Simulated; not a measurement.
## C3H7ClSi, SMILES CC([SiH3])=CCl: vertical energies of changing the electron count, step by step

With the Python package of the program (0.2.0).

The cells in order, each with its output:

**Cell 1**
```python
import dft as az
```

**Cell 2**
```python
def total_energy(molecule, charge=0, unpaired=0):
    calc = molecule.calculation().basis(gaussian="def2-SVPD").functional("cam_b3lyp").accuracy("medium")
    if charge:
        calc = calc.charge(charge)
    if unpaired:
        calc = calc.spin("collinear", total=unpaired)
    report = calc.run().report
    if report["published_state_doubts"]:
        print("  doubts:", report["published_state_doubts"])
    return report["free_energy_ev"]
```

**Cell 3**
```python
geometry_ang = [
    ("C", (-1.3814, -0.1175, 0.3996)),
    ("C", (-0.0752, 0.154, -0.222)),
    ("Si", (1.3008, -0.6845, 0.6657)),
    ("C", (0.2506, 0.9039, -1.3197)),
    ("Cl", (-1.0038, 1.7139, -2.2595)),
    ("H", (-1.4636, 0.3183, 1.4158)),
    ("H", (-1.6494, -1.1383, 0.4026)),
    ("H", (-2.1945, 0.4482, -0.1645)),
    ("H", (2.6195, -0.3724, 0.0334)),
    ("H", (1.1073, -2.1505, 0.7115)),
    ("H", (1.3848, -0.1864, 2.0961)),
    ("H", (1.1819, 1.0561, -1.7248)),
]
mol = az.Crystal.molecule()
for symbol, xyz in geometry_ang:
    mol = mol.atom(symbol, xyz)
```

**Cell 4**
```python
# total-energy differences at one geometry
parent = total_energy(mol, 0, 0)
cation = total_energy(mol, 1, 1)
print(f"E(N)   = {parent:.5f} eV")
print(f"E(N-1) = {cation:.5f} eV  (1 unpaired)")
print(f"vertical ionisation energy {cation - parent:.3f} eV")
anion = total_energy(mol, -1, 1)
print(f"E(N+1) = {anion:.5f} eV  (1 unpaired)")
print(f"vertical electron affinity {parent - anion:.3f} eV" + ("" if anion < parent else " (unbound in this basis)"))
print(f"fundamental gap IP - EA = {cation + anion - 2 * parent:.3f} eV")
```
Output:
```text
E(N)   = -23614.62491 eV
E(N-1) = -23605.16687 eV  (1 unpaired)
vertical ionisation energy 9.458 eV
E(N+1) = -23613.71991 eV  (1 unpaired)
vertical electron affinity -0.905 eV (unbound in this basis)
fundamental gap IP - EA = 10.363 eV
```

At this unrelaxed geometry removing an electron costs 9.46 eV and an added one is unbound in this basis (by 0.91 eV).

Reading the output:
- These settings explore the input space; basis and method may be short of convergence.
- The geometry is a force-field or estimated start, not a minimum of this method, and the basis set is short of its limit. All parts are taken at fixed geometry, without zero-point energy. At an unrelaxed start these energies can be a whole eV from those at the minimum, and a small affinity can change sign.
- A negative electron affinity means that the anion is unbound here; its size hangs on the basis and tends to about zero as the basis grows, and so does its part in any gap built on it.
- Timing: 40 s on 1 thread of Intel(R) Xeon(R) 6975P-C (Granite Rapids) (shared host), peak memory 0.81 GiB.

(Lines on the test bed's own set-up are left out of the output.)
